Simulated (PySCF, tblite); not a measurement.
# C₅H₈B₂Cl₂O: geometry, infrared bands and NMR shifts

What infrared bands and NMR shifts should C₅H₈B₂Cl₂O (`ClC(Cl)C1=CCOBCB1`) show?

Computed with tblite 0.8.0 and PySCF 2.14.0, with density-fitted response routines of our own, on a single molecule in the gas phase. Atoms are numbered from 0 throughout.

## (1) The molecule as given

18 atoms, charge 0, multiplicity 1; geometry from: force field or distance geometry start.

Bonds of the start (Å): Cl0–C1 1.78, C1–Cl2 1.80, C1–C3 1.51, C3–C4 1.35, C4–C5 1.52, C5–O6 1.41, O6–B7 1.47, B7–C8 1.59, C8–B9 1.59, B9–C3 1.60, C1–H10 1.12, C4–H11 1.08, C5–H12 1.11, C5–H13 1.12, B7–H14 1.19, C8–H15 1.11, C8–H16 1.11, B9–H17 1.19.

## (2) Optimising the geometry with GFN2-xTB

What the job is given:

```
{"job": {"kind": "relax", "xc": "GFN2-xTB", "basis": "xTB"}, "charge": 0, "multiplicity": 1}
Cl     3.377200     0.335200    -1.329900
C      2.443900    -0.345900     0.025900
Cl     3.081400     0.308000     1.574000
C      0.969600    -0.051500    -0.121700
C      0.542400     1.224900    -0.134400
C     -0.881500     1.654600    -0.430200
O     -1.747900     1.240600     0.597300
B     -2.272900    -0.092100     0.281300
C     -1.382100    -1.378800     0.556400
B     -0.018900    -1.301100    -0.250500
H      2.640100    -1.445900     0.046100
H      1.269900     2.019900    -0.019800
H     -0.901400     2.766600    -0.439400
H     -1.178300     1.335900    -1.458100
H     -3.308900    -0.192700    -0.297000
H     -1.946900    -2.281400     0.253800
H     -1.168900    -1.439500     1.644500
H      0.474400    -2.350300    -0.509900
```

Started as:

```sh
$ OMP_NUM_THREADS=1 python probes_run.py task.json out
```

One launch serves the whole session: the jobs run in the order shown.

The program printed:

```text
step      E/eV     max force
  0    -826.72964    2.349
  1    -826.90862    1.330
  2    -827.02484    1.052
  3    -827.06736    0.635
  4    -827.09876    0.416
  5    -827.11050    0.396
  6    -827.15258    0.728
  7    -827.18767    0.744
  8    -827.23343    0.706
  9    -827.30304    0.869
 10    -827.40465    0.906
 11    -827.53856    1.228
 12    -827.63084    1.012
 13    -827.68790    0.572
 14    -827.71900    0.687
 15    -827.75757    0.607
 16    -827.79203    0.363
 17    -827.81252    0.352
 18    -827.83430    0.394
 19    -827.84893    0.313
 20    -827.86155    0.239
 21    -827.87211    0.269
 22    -827.88208    0.248
 23    -827.88883    0.139
 24    -827.89225    0.119
 25    -827.89468    0.147
 26    -827.89786    0.197
 27    -827.90193    0.186
 28    -827.90610    0.147
 29    -827.90957    0.138
 30    -827.91247    0.151
 31    -827.91540    0.141
 32    -827.91838    0.120
 33    -827.92138    0.138
 34    -827.92443    0.167
 35    -827.92790    0.174
 36    -827.93192    0.153
 37    -827.93620    0.179
 38    -827.94046    0.169
 39    -827.94509    0.191
 40    -827.95042    0.192
 41    -827.95633    0.194
 42    -827.96189    0.178
 43    -827.96649    0.193
 44    -827.97006    0.144
 45    -827.97303    0.132
 46    -827.97581    0.143
 47    -827.97824    0.133
 48    -827.98045    0.157
 49    -827.98235    0.127
 50    -827.98443    0.150
 51    -827.98706    0.150
 52    -827.98940    0.112
 53    -827.99116    0.116
 54    -827.99259    0.104
 55    -827.99470    0.140
 56    -827.99745    0.143
 57    -828.00024    0.117
 58    -828.00256    0.126
 59    -828.00497    0.128
 60    -828.00813    0.148
 61    -828.01308    0.186
 62    -828.01921    0.207
 63    -828.02613    0.222
 64    -828.03116    0.235
 65    -828.03721    0.181
 66    -828.04202    0.158
 67    -828.04595    0.144
 68    -828.04856    0.225
 69    -828.05223    0.203
 70    -828.05792    0.118
 71    -828.06157    0.092
 72    -828.06423    0.090
 73    -828.06558    0.094
 74    -828.06731    0.094
 75    -828.06931    0.095
 76    -828.07162    0.127
 77    -828.07366    0.116
 78    -828.07594    0.121
 79    -828.07911    0.151
 80    -828.08356    0.186
 81    -828.08812    0.173
 82    -828.09157    0.161
 83    -828.09377    0.143
 84    -828.09670    0.134
 85    -828.10014    0.154
 86    -828.10380    0.165
 87    -828.10643    0.147
 88    -828.10928    0.140
 89    -828.11203    0.120
 90    -828.11467    0.135
 91    -828.11712    0.127
 92    -828.11890    0.083
 93    -828.12013    0.084
 94    -828.12075    0.066
 95    -828.12142    0.065
 96    -828.12204    0.053
 97    -828.12250    0.042
 98    -828.12286    0.044
 99    -828.12314    0.027
100    -828.12336    0.034
101    -828.12349    0.035
102    -828.12364    0.033
103    -828.12385    0.034
104    -828.12406    0.031
105    -828.12422    0.033
106    -828.12431    0.026
107    -828.12437    0.015
108    -828.12441    0.017
109    -828.12443    0.010
110    -828.12445    0.011
111    -828.12446    0.009
```

The steps of the relaxation: (not every step is listed)

```
step  energy from step 0 (eV)  largest force (eV/Å)
   0                   0.0000                2.3488
   1                  -0.1790                1.3301
   2                  -0.2952                1.0522
   3                  -0.3377                0.6354
   4                  -0.3691                0.4156
   5                  -0.3809                0.3964
   6                  -0.4229                0.7285
   7                  -0.4580                0.7437
   8                  -0.5038                0.7063
  17                  -1.0829                0.3518
  26                  -1.1682                0.1973
  35                  -1.1983                0.1741
  44                  -1.2404                0.1444
  53                  -1.2615                0.1162
  62                  -1.2896                0.2072
  71                  -1.3319                0.0918
  80                  -1.3539                0.1861
  89                  -1.3824                0.1196
  98                  -1.3932                0.0435
 106                  -1.3947                0.0262
 107                  -1.3947                0.0148
 108                  -1.3948                0.0166
 109                  -1.3948                0.0104
 110                  -1.3948                0.0106
 111                  -1.3948                0.0088
```

Distances of close pairs at the start and the end, largest changes first:

```
  bond  before (Å)  after (Å)  change (Å)
 O6–B7       1.467      1.322      -0.145
 C3–B9       1.599      1.559      -0.039
 C8–B9       1.586      1.552      -0.034
C1–H10       1.118      1.090      -0.028
C8–H15       1.107      1.086      -0.021
C5–H13       1.116      1.096      -0.021
 C4–C5       1.516      1.496      -0.020
B7–H14       1.191      1.171      -0.020
```

The final coordinates are the input of the step that follows.

## (3) Infrared spectrum with GFN2-xTB

What the job is given:

```
{"job": {"kind": "ir", "xc": "GFN2-xTB", "basis": "xTB"}, "charge": 0, "multiplicity": 1}
Cl     3.254725     0.394761    -1.487799
C      2.412524    -0.442876    -0.159127
Cl     3.168832     0.041690     1.391947
C      0.940563    -0.148075    -0.099637
C      0.552153     1.123716    -0.279945
C     -0.841281     1.668413    -0.247865
O     -1.863712     0.855872    -0.785636
B     -2.182990    -0.358458    -0.371188
C     -1.396544    -1.072945     0.830433
B     -0.005244    -1.350587     0.201435
H      2.619247    -1.506299    -0.279776
H      1.299923     1.880786    -0.489075
H     -1.090874     1.896443     0.800521
H     -0.873340     2.607039    -0.812267
H     -3.072616    -0.865510    -0.939082
H     -1.915486    -1.952880     1.197638
H     -1.341250    -0.335680     1.632973
H      0.326613    -2.429092    -0.115206
```

The program printed:

```text
mode    cm-1     km/mol
  1       7.0      1.43
  2      65.3      0.78
  3     132.8      0.50
  4     160.1      1.09
  5     169.3      2.59
  6     217.7      0.96
  7     255.4      5.75
  8     280.6      3.15
  9     301.6      0.13
 10     357.1      3.96
 11     432.5      4.11
 12     445.7      8.57
 13     539.9     13.51
 14     629.4      0.91
 15     676.1      4.72
 16     700.0      0.98
 17     704.6      0.25
 18     754.7     12.36
 19     759.6     65.77
 20     829.7     11.52
 21     846.8     23.85
 22     880.9     17.06
 23     921.6     53.47
 24     954.1      6.10
 25     969.4      9.99
 26    1027.1     50.54
 27    1056.3     54.57
 28    1061.0    116.12
 29    1107.8    141.88
 30    1126.6     10.89
 31    1157.4     51.75
 32    1193.0     33.31
 33    1200.6     12.84
 34    1206.6     54.71
 35    1294.4     95.06
 36    1327.8      6.94
 37    1362.7    102.35
 38    1435.7     15.93
 39    1470.2      0.58
 40    1636.7     33.16
 41    2624.4    113.38
 42    2631.8    170.29
 43    2845.6     15.26
 44    2936.9     15.71
 45    2963.8      0.19
 46    2968.9     17.59
 47    3033.3     22.20
 48    3043.9     44.16
```

The strongest bands and the atoms that carry them (share of the mass-weighted mode):

| cm⁻¹ | km/mol | atoms |
| --- | --- | --- |
| 760 | 65.8 | B9 24 %, H14 23 %, H17 20 %, B7 19 % |
| 1061 | 116.1 | C3 24 %, B9 15 %, C8 14 %, C1 11 % |
| 1108 | 141.9 | H15 27 %, C3 17 %, C8 12 % |
| 1207 | 54.7 | H10 46 %, H11 15 %, C1 13 % |
| 1294 | 95.1 | H13 33 %, B7 28 %, C5 15 %, O6 14 % |
| 1363 | 102.3 | H13 34 %, O6 21 %, B7 20 % |
| 2624 | 113.4 | H17 85 % |
| 2632 | 170.3 | H14 85 % |

## (4) NMR shieldings: PBE0/pcSseg-1

Settings changed since step 3:

```diff
@@ -1,2 +1,2 @@
-{"job": {"kind": "ir", "xc": "GFN2-xTB", "basis": "xTB"}, "charge": 0, "multiplicity": 1}
+{"job": {"kind": "nmr", "xc": "PBE0", "basis": "pcSseg-1"}, "charge": 0, "multiplicity": 1}
 Cl     3.254725     0.394761    -1.487799
```

Method: GIAO PBE0/pcSseg-1 NMR shielding, non-relativistic, gas phase.

The program printed:

```text
coarse grid: 16896 points
cycle   1  E = -1239.7480791259  dE =  1.424e+00  |g| = 7.017e-01  |ddm| = 3.960e+00
cycle   2  E = -1239.6381439088  dE =  1.099e-01  |g| = 1.038e+00  |ddm| = 1.480e+00
cycle   3  E = -1239.8534212274  dE = -2.153e-01  |g| = 1.170e-01  |ddm| = 9.646e-01
cycle   4  E = -1239.8559742084  dE = -2.553e-03  |g| = 5.134e-02  |ddm| = 1.489e-01
cycle   5  E = -1239.8565443646  dE = -5.702e-04  |g| = 1.555e-02  |ddm| = 5.388e-02
cycle   6  E = -1239.8565944244  dE = -5.006e-05  |g| = 6.111e-03  |ddm| = 1.739e-02
cycle   7  E = -1239.8566037714  dE = -9.347e-06  |g| = 1.541e-03  |ddm| = 6.825e-03
final grid: 156136 points
cycle   8  E = -1239.9222691651  dE = -5.591e-05  |g| = 1.251e-02  |ddm| = 4.011e-02
cycle   9  E = -1239.9222341078  dE =  3.506e-05  |g| = 1.855e-02  |ddm| = 2.207e-02
cycle  10  E = -1239.9222997187  dE = -6.561e-05  |g| = 1.931e-03  |ddm| = 1.378e-02
cycle  11  E = -1239.9223004290  dE = -7.102e-07  |g| = 4.461e-04  |ddm| = 2.045e-03
cycle  12  E = -1239.9223004710  dE = -4.203e-08  |g| = 1.077e-04  |ddm| = 5.428e-04
cycle  13  E = -1239.9223004726  dE = -1.641e-09  |g| = 6.831e-05  |ddm| = 1.725e-04
cycle  14  E = -1239.9223004738  dE = -1.191e-09  |g| = 1.227e-05  |ddm| = 6.949e-05
cycle  15  E = -1239.9223004739  dE = -3.229e-11  |g| = 3.128e-06  |ddm| = 1.438e-05
converged SCF energy = -1239.9223004739

GIAO shielding tensors (ppm)
atom      isotropic    diamagn.    paramagn.     s11        s22        s33       span
  0 Cl     640.118    1145.707    -505.589    344.888    585.967    989.499    644.611
  1 C       99.745     241.221    -141.477     69.529    110.092    119.612     50.083
  2 Cl     589.710    1145.434    -555.724    334.380    479.014    955.735    621.356
  3 C       25.015     257.137    -232.122    -77.627     -6.379    159.051    236.678
  4 C       23.684     256.766    -233.082    -91.285      8.450    153.887    245.171
  5 C      115.592     244.678    -129.086     93.756     99.753    153.267     59.511
  6 O      114.700     392.168    -277.468    -68.810     63.418    349.491    418.301
  7 B       55.475     193.775    -138.300     12.300     51.861    102.263     89.964
  8 C      142.685     258.541    -115.856     73.084    159.778    195.194    122.110
  9 B       31.602     191.942    -160.340    -35.631      9.792    120.646    156.277
 10 H       25.013      27.998      -2.986     20.325     24.163     30.549     10.225
 11 H       23.601      31.367      -7.766     17.633     22.091     31.079     13.446
 12 H       26.598      29.214      -2.616     23.383     25.821     30.589      7.207
 13 H       26.171      27.672      -1.500     21.035     27.289     30.191      9.156
 14 H       26.363      28.853      -2.490     24.293     25.571     29.226      4.933
 15 H       28.386      30.103      -1.717     26.098     27.027     32.034      5.936
 16 H       30.097      33.237      -3.141     26.331     29.121     34.838      8.506
 17 H       24.722      30.667      -5.945     20.301     25.094     28.772      8.471
```

Run time: 94 s. Hardware: 1 thread of Arm Neoverse N1, shared host; peak memory 1.1 GiB.

The references, computed at this level on geometries of the same kind, shield at (ppm): 1H TMS 31.72, 13C TMS 186.9, 17O H2O 336.1, 11B BF3·OEt2 100.1, 35Cl HCl 950. Their shielding less the atom's gives the shift. The references are single molecules in the gas phase, so shifts against H2O, NH3, PH3, H3PO4 or CFCl3 are not on the usual liquid scales and can be off by tens of ppm. Atoms listed in one row are averaged.

```
   atoms                                               environment  σ (ppm)  δ (ppm)  δ scaled to CDCl3
      C4                                                 alkene CH     23.7    163.2              157.4
      C3                           fully substituted alkene carbon     25.0    161.9              156.1
      C1                             allylic sp3 CH bonded to 2 Cl     99.7     87.2               83.2
      C5                               allylic sp3 CH2 bonded to O    115.6     71.3               67.7
      C8                                     sp3 CH2 bonded to 2 B    142.7     44.2               41.3
     H11                                  hydrogen on an alkene CH    23.60     8.12               7.76
     H17   hydrogen on a boron bonded to 2 C, in a 7-membered ring    24.72     6.99                  –
     H10              hydrogen on an allylic sp3 CH bonded to 2 Cl    25.01     6.70               6.43
     H14  hydrogen on a boron bonded to C, O, in a 7-membered ring    26.36     5.35                  –
H12, H13                hydrogen on an allylic sp3 CH2 bonded to O    26.38     5.33               5.13
H15, H16                      hydrogen on an sp3 CH2 bonded to 2 B    29.24     2.48               2.44
Cl0, Cl2                                      chlorine bonded to C      615      335                  –
      O6               oxygen bonded to C, B, in a 7-membered ring    114.7    221.4                  –
      B9              boron bonded to 2 C, H, in a 7-membered ring     31.6     68.5                  –
      B7             boron bonded to C, O, H, in a 7-membered ring     55.5     44.6                  –
```

The scaled column applies a straight-line fit of computed shieldings to shifts measured in CDCl3, with any fitted terms for Cl, Br or S neighbours (root-mean-square error 0.16 ppm for H, 1.9 ppm for C).

The run also stored atomic charges by several schemes (e):

```csv
atoms,Mulliken,IAO,Hirshfeld,ESP fit
"Cl0, Cl2",-0.06,-0.08,-0.06,-0.02
C1,-0.19,-0.08,0.04,-0.53
C3,-0.35,-0.14,-0.09,-0.02
C4,-0.09,-0.09,-0.02,-0.13
C5,0.13,-0.07,0.03,0.22
O6,-0.46,-0.34,-0.15,-0.49
B7,0.37,0.28,0.19,0.62
C8,-0.63,-0.56,-0.21,-0.79
B9,0.42,0.13,0.14,0.47
```

Mayer bond orders: Cl0–C1 1.03, C1–Cl2 1.02, C1–C3 1.01, C3–C4 1.78, C4–C5 1.08, C5–O6 0.89, O6–B7 1.25, B7–C8 0.92, C8–B9 1.05, B9–C3 0.94.

Ring of atoms C3, C4, C5, O6, B7, C8, B9: NICS(0) -0.4, NICS(1) -2.6, NICS(1)zz -0.2 ppm (means of both faces; NICS(1) differs between them: -4.7 and -0.5).

The two faces differ (NICS(1)zz -3.9 and 3.4 ppm).

## (5) Results

| quantity | value |
| --- | --- |
| strongest single infrared mode (GFN2-xTB) | 2632 cm⁻¹, 170 km/mol |
| zero-point energy (GFN2-xTB) | 78.2 kcal/mol |
| 13C shifts against TMS (PBE0/pcSseg-1) | 163.2, 161.9, 87.2, 71.3, 44.2 ppm |
| 1H shifts against TMS (PBE0/pcSseg-1, means over atoms taken as alike) | 8.12, 6.99, 6.70, 5.35, 5.33, 2.48 ppm |
| 35Cl shifts against HCl (PBE0/pcSseg-1, means over atoms taken as alike) | 335 ppm |
| 17O shifts against H2O (PBE0/pcSseg-1) | 221.4 ppm |
| 11B shifts against BF3·OEt2 (PBE0/pcSseg-1) | 68.5, 44.6 ppm |

Over 111 steps the energy fell by 1.395 eV; of the close pairs, O6–B7 changed most, 1.467 to 1.322 Å. No mode is imaginary among the 48: a minimum at this level. The strongest single mode, at 2632 cm⁻¹, moves mainly H14. Unscaled tight-binding wavenumbers are off by several per cent, some by more. Its intensities can rank the bands wrongly. C1 stands next to heavy halogen, whose spin-orbit shielding this run leaves out, so the computed shift lies too far downfield, most of all for carbon beside Br or I. At PBE0/pcSseg-1: The largest span, 633 ppm, is at Cl0, Cl2, where the paramagnetic term is -531 ppm.
